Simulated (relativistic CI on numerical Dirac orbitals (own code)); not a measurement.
# Nb⁺: one ion under different settings

Aim: see what numerical and physical settings do to the SCF, the total energy and the lowest levels of Nb⁺.

The numbers are computed with relativistic CI on numerical Dirac orbitals (own code) version 3 (Dirac-Coulomb-Breit CI, KLI orbitals optimised for each configuration, model QED (radiative potential, 1s self-energy scaled to tabulated hydrogen-like ionisation energies), numerical settings as typed), except any that are marked as measured or tabulated.

## (1) The system

```
ion            : Nb⁺ (Nb II)
nuclear charge : 41
electrons      : 40
isotope        : A = 93
```

## (2) Usual settings

Settings of the run:

```ini
atom Nb  Z=41  charge=1  electrons=40
nucleus A=93  rms_radius_fm=4.3240
hamiltonian dirac-coulomb  breit=on  qed=on  c_scale=1
orbitals kli  potential=per-configuration
slater_scale 1
correlation none
mixing on
grid step=0.0125 r_max=74.5
scf mixing=0.4 start=green max_iterations=150 tolerance=2e-08 node_fill=0.05
configurations
  [Kr] 4d4
end
```

The run is started by

```console
$ python run_levels.py task.json out
```

The settings of every run stand in task.json; they run in order.

From the run's result record (rounded, not every field):

```text
status: converged
levels [i, E_cm, J2, conf, term, w_term, w_jj]:
  - [0, 0, 0, "4d4", "5D", 0.9955, 0.6625]
  - [1, 116.59463, 2, "4d4", "5D", 0.9968, 0.5354]
  - [2, 340.27373, 4, "4d4", "5D", 0.9982, 0.6696]
  - [3, 657.47703, 6, "4d4", "5D", 0.9986, 0.4621]
  - [4, 1055.0336, 8, "4d4", "5D", 0.9971, 0.4481]
  - [5, 12538.893, 8, "4d4", "3H", 0.9735, 0.3991]
  - [6, 12804.779, 10, "4d4", "3H", 0.982, 0.7627]
  - [7, 13088.781, 12, "4d4", "3H", 0.9933, 0.5189]
  - [8, 13204.28, 0, "4d4", "3P", 0.984, 0.5975]
  - [9, 13864.028, 2, "4d4", "3P", 0.9946, 0.4313]
  - [10, 14538.78, 4, "4d4", "3F", 0.9954, 0.5228]
  - [11, 14555.193, 6, "4d4", "3F", 0.8716, 0.5456]
  - [12, 14686.504, 8, "4d4", "3F", 0.8767, 0.3499]
  - [13, 14963.52, 4, "4d4", "3P", 0.9916, 0.3965]
  - "... 16 more rows left out ..."
total_energy [Ha]: -3814.2974261
n_levels_all: 34
overlap: 2.51488e-12
scf_iterations: [12]
orbital_energies [Ha]: {"1s": -690.548, "2s": -96.8922, "2p1/2": -88.9154, "2p3/2": -85.4052, "3s": -16.5908, "3p1/2": -13.5858, "3p3/2": -13.0164, "3d3/2": -7.71681, "3d5/2": -7.61106, "4s": -2.51236, "4p1/2": -1.69374, "4p3/2": -1.61924, "4d3/2": -0.493688, "4d5/2": -0.48777}
configurations [conf, odd, states, E_av_Ha, breit_Ha, qed_Ha]:
  - ["4d4", 0, 210, -3817.932753, 2.231, 1.493]
scf_steps of the first configuration [iteration, E_Ha, residual, outer_eigenvalue_Ha]:
  - [1, -3810.451716, 1.57, -0.888]
  - [2, -3817.327253, 0.449, -0.4858]
  - [3, -3817.89423, 0.129, -0.4565]
  - [4, -3817.93191, 0.0234, -0.5046]
  - [5, -3817.93283, 0.0144, -0.4927]
  - [6, -3817.932704, 0.000502, -0.4874]
  - [7, -3817.932749, 0.000126, -0.4879]
  - [8, -3817.932755, 2.86e-05, -0.4878]
  - [9, -3817.932753, 2.25e-06, -0.4878]
  - [10, -3817.932753, 1.55e-06, -0.4878]
  - [11, -3817.932753, 4.42e-08, -0.4878]
  - [12, -3817.932753, 3.33e-09, -0.4878]
```

It took 0.099 s on 1 thread, shared host.

## (3) Tolerance 0.0001, node fill 0.01

Settings: those of step 2 with these lines changed.

```diff
@@ -8,3 +8,3 @@
 grid step=0.0125 r_max=74.5
-scf mixing=0.4 start=green max_iterations=150 tolerance=2e-08 node_fill=0.05
+scf mixing=0.4 start=green max_iterations=150 tolerance=0.0001 node_fill=0.01
 configurations
```

Main fields:

```text
status: converged
levels [i, E_cm, J2, conf, term, w_term]:
  - [0, 0, 0, "4d4", "5D", 0.9958]
  - [1, 113.63941, 2, "4d4", "5D", 0.9969]
  - [2, 332.03513, 4, "4d4", "5D", 0.9983]
  - [3, 642.38839, 6, "4d4", "5D", 0.9986]
  - [4, 1032.1302, 8, "4d4", "5D", 0.9973]
  - [5, 12590.798, 8, "4d4", "3H", 0.9749]
  - [6, 12849.618, 10, "4d4", "3H", 0.9828]
  - [7, 13127.388, 12, "4d4", "3H", 0.9937]
  - "... 22 more rows left out ..."
total_energy [Ha]: -3814.2961089
n_levels_all: 34
overlap: 2.55122e-12
scf_iterations: [8]
orbital_energies [Ha]: {"1s": -690.785, "2s": -96.9915, "2p1/2": -89.0261, "2p3/2": -85.513, "3s": -16.6303, "3p1/2": -13.6268, "3p3/2": -13.0566, "3d3/2": -7.75777, "3d5/2": -7.65169, "4s": -2.5205, "4p1/2": -1.70087, "4p3/2": -1.62598, "4d3/2": -0.497837, "4d5/2": -0.491857}
configurations [conf, odd, states, E_av_Ha, breit_Ha, qed_Ha]:
  - ["4d4", 0, 210, -3817.932739, 2.232, 1.493]
scf_steps of the first configuration [iteration, E_Ha, residual, outer_eigenvalue_Ha]:
  - [1, -3810.451716, 1.55, -0.888]
  - [2, -3817.298238, 0.444, -0.4898]
  - [3, -3817.891235, 0.128, -0.4604]
  - [4, -3817.930753, 0.0229, -0.5082]
  - [5, -3817.93271, 0.014, -0.4965]
  - [6, -3817.93271, 0.000511, -0.4914]
  - [7, -3817.932746, 0.000126, -0.4919]
  - [8, -3817.932739, 2.81e-05, -0.4919]
```

Run time: 0.086 s. Hardware: 1 thread, shared host.

## (4) Node fill 0.01, start potential bare, speed-of-light factor 1.25

Settings of the run:

```ini
atom Nb  Z=41  charge=1  electrons=40
nucleus A=93  rms_radius_fm=4.3240
hamiltonian dirac-coulomb  breit=on  qed=on  c_scale=1.25
orbitals kli  potential=per-configuration
slater_scale 1
correlation none
mixing on
grid step=0.0125 r_max=74.5
scf mixing=0.4 start=bare max_iterations=150 tolerance=2e-08 node_fill=0.01
configurations
  [Kr] 4d4
end
```

Main fields:

```text
status: converged
levels [i, E_cm, J2, conf, term, w_term]:
  - [0, 0, 0, "4d4", "5D", 0.9982]
  - [1, 71.548324, 2, "4d4", "5D", 0.9987]
  - [2, 211.29134, 4, "4d4", "5D", 0.9992]
  - [3, 413.80434, 6, "4d4", "5D", 0.9994]
  - [4, 673.00919, 8, "4d4", "5D", 0.9988]
  - [5, 12572.453, 8, "4d4", "3H", 0.9894]
  - [6, 12730.93, 10, "4d4", "3H", 0.992]
  - [7, 12908.797, 12, "4d4", "3H", 0.9973]
  - "... 22 more rows left out ..."
total_energy [Ha]: -3791.3177646
n_levels_all: 34
overlap: 2.54813e-12
scf_iterations: [23]
orbital_energies [Ha]: {"1s": -684.836, "2s": -95.5921, "2p1/2": -87.7847, "2p3/2": -85.5798, "3s": -16.3743, "3p1/2": -13.4196, "3p3/2": -13.0626, "3d3/2": -7.7809, "3d5/2": -7.71285, "4s": -2.48057, "4p1/2": -1.67434, "4p3/2": -1.62744, "4d3/2": -0.499608, "4d5/2": -0.495742}
configurations [conf, odd, states, E_av_Ha, breit_Ha, qed_Ha]:
  - ["4d4", 0, 210, -3793.986724, 1.416, 1.341]
scf_steps of the first configuration [iteration, E_Ha, residual, outer_eigenvalue_Ha]:
  - [1, -3340.869866, 11.6, -52.64]
  - [2, -3652.330903, 7.25, -23.69]
  - [3, -3671.306537, 5.44, -0.5698]
  - [4, -3587.153432, 7.55, -0.4167]
  - [5, -3766.032377, 3.88, -0.1819]
  - [6, -3790.736234, 0.888, -0.312]
  - [7, -3789.424782, 1.32, -0.2271]
  - [8, -3791.862191, 0.86, -0.2585]
  - [9, -3793.171715, 0.602, -0.3191]
  - [10, -3793.281208, 0.581, -0.3309]
  - ["...", "...", "...", "..."]
  - [14, -3793.986503, 0.0059, -0.4882]
  - [15, -3793.986623, 0.00629, -0.5016]
  - [16, -3793.98672, 0.00515, -0.5019]
  - [17, -3793.986732, 0.000583, -0.4965]
  - [18, -3793.986727, 0.000435, -0.4963]
  - [19, -3793.986724, 1.46e-06, -0.4957]
  - [20, -3793.986724, 2.24e-07, -0.4957]
  - [21, -3793.986724, 7.04e-08, -0.4957]
  - [22, -3793.986724, 2.74e-08, -0.4957]
  - [23, -3793.986724, 7.56e-09, -0.4957]
```

Wall time 0.14 s (1 thread, shared host).

With a scaled speed of light this is not the real ion; the QED potentials keep the true α and change only through the orbitals.

## (5) Breit term off, grid step 0.04, start potential thomas-fermi

Settings of the run:

```ini
atom Nb  Z=41  charge=1  electrons=40
nucleus A=93  rms_radius_fm=4.3240
hamiltonian dirac-coulomb  breit=off  qed=on  c_scale=1
orbitals kli  potential=per-configuration
slater_scale 1
correlation none
mixing on
grid step=0.04 r_max=74.5
scf mixing=0.4 start=thomas-fermi max_iterations=150 tolerance=2e-08 node_fill=0.05
configurations
  [Kr] 4d4
end
```

Main fields:

```text
status: converged
levels [i, E_cm, J2, conf, term, w_term]:
  - [0, 0, 0, "4d4", "5D", 0.9949]
  - [1, 125.01891, 2, "4d4", "5D", 0.9964]
  - [2, 364.22613, 4, "4d4", "5D", 0.998]
  - [3, 702.42658, 6, "4d4", "5D", 0.9984]
  - [4, 1125.1855, 8, "4d4", "5D", 0.9967]
  - [5, 12560.91, 8, "4d4", "3H", 0.9703]
  - [6, 12850.164, 10, "4d4", "3H", 0.9801]
  - [7, 13157.666, 12, "4d4", "3H", 0.9925]
  - "... 22 more rows left out ..."
total_energy [Ha]: -3816.5281783
n_levels_all: 34
overlap: 7.85891e-09
scf_iterations: [11]
orbital_energies [Ha]: {"1s": -690.548, "2s": -96.8922, "2p1/2": -88.9154, "2p3/2": -85.4052, "3s": -16.5908, "3p1/2": -13.5858, "3p3/2": -13.0164, "3d3/2": -7.71681, "3d5/2": -7.61106, "4s": -2.51235, "4p1/2": -1.69374, "4p3/2": -1.61924, "4d3/2": -0.493687, "4d5/2": -0.487769}
configurations [conf, odd, states, E_av_Ha, breit_Ha, qed_Ha]:
  - ["4d4", 0, 210, -3817.932354, 0, 1.493]
scf_steps of the first configuration [iteration, E_Ha, residual, outer_eigenvalue_Ha]:
  - [1, -3814.745297, 0.967, -0.2346]
  - [2, -3817.867033, 0.15, -0.534]
  - [3, -3817.908095, 0.0863, -0.5137]
  - [4, -3817.931858, 0.00486, -0.4898]
  - [5, -3817.932348, 0.00112, -0.4892]
  - [6, -3817.932357, 0.000414, -0.4874]
  - [7, -3817.932352, 4.06e-05, -0.4877]
  - [8, -3817.932354, 1.52e-05, -0.4878]
  - [9, -3817.932354, 4.38e-07, -0.4878]
  - [10, -3817.932354, 3.24e-08, -0.4878]
  - [11, -3817.932354, 2.11e-09, -0.4878]
```

Run time: 0.036 s. Hardware: 1 thread, shared host.

## (6) Breit term off

Settings: those of step 5 with these lines changed.

```diff
@@ -7,4 +7,4 @@
 mixing on
-grid step=0.04 r_max=74.5
-scf mixing=0.4 start=thomas-fermi max_iterations=150 tolerance=2e-08 node_fill=0.05
+grid step=0.0125 r_max=74.5
+scf mixing=0.4 start=green max_iterations=150 tolerance=2e-08 node_fill=0.05
 configurations
```

Main fields:

```text
status: converged
levels [i, E_cm, J2, conf, term, w_term]:
  - [0, 0, 0, "4d4", "5D", 0.9949]
  - [1, 125.0196, 2, "4d4", "5D", 0.9964]
  - [2, 364.22808, 4, "4d4", "5D", 0.998]
  - [3, 702.43021, 6, "4d4", "5D", 0.9984]
  - [4, 1125.1911, 8, "4d4", "5D", 0.9967]
  - [5, 12560.916, 8, "4d4", "3H", 0.9703]
  - [6, 12850.172, 10, "4d4", "3H", 0.9801]
  - [7, 13157.676, 12, "4d4", "3H", 0.9925]
  - "... 22 more rows left out ..."
total_energy [Ha]: -3816.5285833
n_levels_all: 34
overlap: 2.51488e-12
scf_iterations: [12]
orbital_energies [Ha]: {"1s": -690.548, "2s": -96.8922, "2p1/2": -88.9154, "2p3/2": -85.4052, "3s": -16.5908, "3p1/2": -13.5858, "3p3/2": -13.0164, "3d3/2": -7.71681, "3d5/2": -7.61106, "4s": -2.51236, "4p1/2": -1.69374, "4p3/2": -1.61924, "4d3/2": -0.493688, "4d5/2": -0.48777}
configurations [conf, odd, states, E_av_Ha, breit_Ha, qed_Ha]:
  - ["4d4", 0, 210, -3817.932753, 0, 1.493]
scf_steps of the first configuration [iteration, E_Ha, residual, outer_eigenvalue_Ha]:
  - [1, -3810.451716, 1.57, -0.888]
  - [2, -3817.327253, 0.449, -0.4858]
  - [3, -3817.89423, 0.129, -0.4565]
  - [4, -3817.93191, 0.0234, -0.5046]
  - [5, -3817.93283, 0.0144, -0.4927]
  - [6, -3817.932704, 0.000502, -0.4874]
  - [7, -3817.932749, 0.000126, -0.4879]
  - [8, -3817.932755, 2.86e-05, -0.4878]
  - [9, -3817.932753, 2.25e-06, -0.4878]
  - [10, -3817.932753, 1.55e-06, -0.4878]
  - [11, -3817.932753, 4.42e-08, -0.4878]
  - [12, -3817.932753, 3.33e-09, -0.4878]
```

It took 0.09 s on 1 thread, shared host.

## (7) Speed-of-light factor 0.4

Settings of the run:

```ini
atom Nb  Z=41  charge=1  electrons=40
nucleus A=93  rms_radius_fm=4.3240
hamiltonian dirac-coulomb  breit=on  qed=on  c_scale=0.4
orbitals kli  potential=per-configuration
slater_scale 1
correlation none
mixing on
grid step=0.0125 r_max=74.5
scf mixing=0.4 start=green max_iterations=89 tolerance=2e-08 node_fill=0.05
configurations
  [Kr] 4d4
end
```

Main fields:

```text
status: converged
levels [i, E_cm, J2, conf, term, w_term]:
  - [0, 0, 0, "4d4", "5D", 0.9361]
  - [1, 537.29019, 2, "4d4", "5D", 0.9611]
  - [2, 1442.8773, 4, "4d4", "5D", 0.98]
  - [3, 2578.346, 6, "4d4", "5D", 0.9782]
  - [4, 3867.5862, 8, "4d4", "5D", 0.9517]
  - [5, 11331.67, 0, "4d4", "3P", 0.8582]
  - [6, 11807.856, 8, "4d4", "3H", 0.77]
  - [7, 13186.594, 10, "4d4", "3H", 0.8823]
  - "... 22 more rows left out ..."
total_energy [Ha]: -4277.2503614
n_levels_all: 34
overlap: 2.26625e-12
scf_iterations: [13]
orbital_energies [Ha]: {"1s": -811.252, "2s": -126.584, "2p1/2": -114.913, "2p3/2": -83.5788, "3s": -22.1052, "3p1/2": -18.0399, "3p3/2": -12.7635, "3d3/2": -7.24471, "3d5/2": -6.62338, "4s": -3.38651, "4p1/2": -2.27884, "4p3/2": -1.5854, "4d3/2": -0.471438, "4d5/2": -0.44069}
configurations [conf, odd, states, E_av_Ha, breit_Ha, qed_Ha]:
  - ["4d4", 0, 210, -4300.868967, 16.68, 7.031]
scf_steps of the first configuration [iteration, E_Ha, residual, outer_eigenvalue_Ha]:
  - [1, -4279.269493, 2.63, -0.9326]
  - [2, -4298.643187, 0.946, -0.4147]
  - [3, -4300.660552, 0.295, -0.4011]
  - [4, -4300.859466, 0.0449, -0.4676]
  - [5, -4300.864131, 0.0278, -0.4436]
  - [6, -4300.868814, 0.00111, -0.4401]
  - [7, -4300.868894, 0.000994, -0.4406]
  - [8, -4300.868973, 0.000123, -0.4408]
  - [9, -4300.868966, 1.49e-05, -0.4407]
  - [10, -4300.868966, 4.82e-06, -0.4407]
  - [11, -4300.868967, 1.69e-07, -0.4407]
  - [12, -4300.868967, 7.43e-08, -0.4407]
  - [13, -4300.868967, 1.84e-10, -0.4407]
```

It took 0.098 s on 1 thread, shared host.

A bad setting: its result is shown only for the comparison.

With a scaled speed of light this is not the real ion; the QED potentials keep the true α and change only through the orbitals.

## (8) The runs side by side

| setting | total energy less usual (Ha) | largest shift of a level among the lowest eight of both runs, same label and place (cm⁻¹) | SCF iterations | time | lowest level | kind of change |
| --- | --- | --- | --- | --- | --- | --- |
| usual | 0 | 0 | 12 | 0.099 s | 4d4 5D0 | - |
| tolerance 0.0001, node fill 0.01 | 0.00132 | 51.9 | 8 | 0.086 s | 4d4 5D0 | numerical |
| node fill 0.01, start potential bare, speed-of-light factor 1.25 | 23 | 382 | 23 | 0.14 s | 4d4 5D0 | unphysical constant |
| Breit term off, grid step 0.04, start potential thomas-fermi | -2.23 | 70.2 | 11 | 0.036 s | 4d4 5D0 | model term |
| Breit term off | -2.23 | 70.2 | 12 | 0.09 s | 4d4 5D0 | model term |
| speed-of-light factor 0.4 | -463 | 2810 | 13 | 0.098 s | 4d4 5D0 | unsound |

## (9) Results

```
                    quantity          value
lowest level, usual settings        4d4 5D0
                total energy  -3814.2974 Ha
            first excitation     116.6 cm⁻¹
```

**Reading.** Among the runs whose levels can be followed, they move most under «speed-of-light factor 0.4» (unsound), by up to 2810 cm⁻¹. «Node fill 0.01, start potential bare, speed-of-light factor 1.25» costs 23 SCF iterations against 12. Only the listed configurations are in the model. In a near-neutral ion this small CI can misplace whole configurations by 10,000 cm⁻¹ or more.
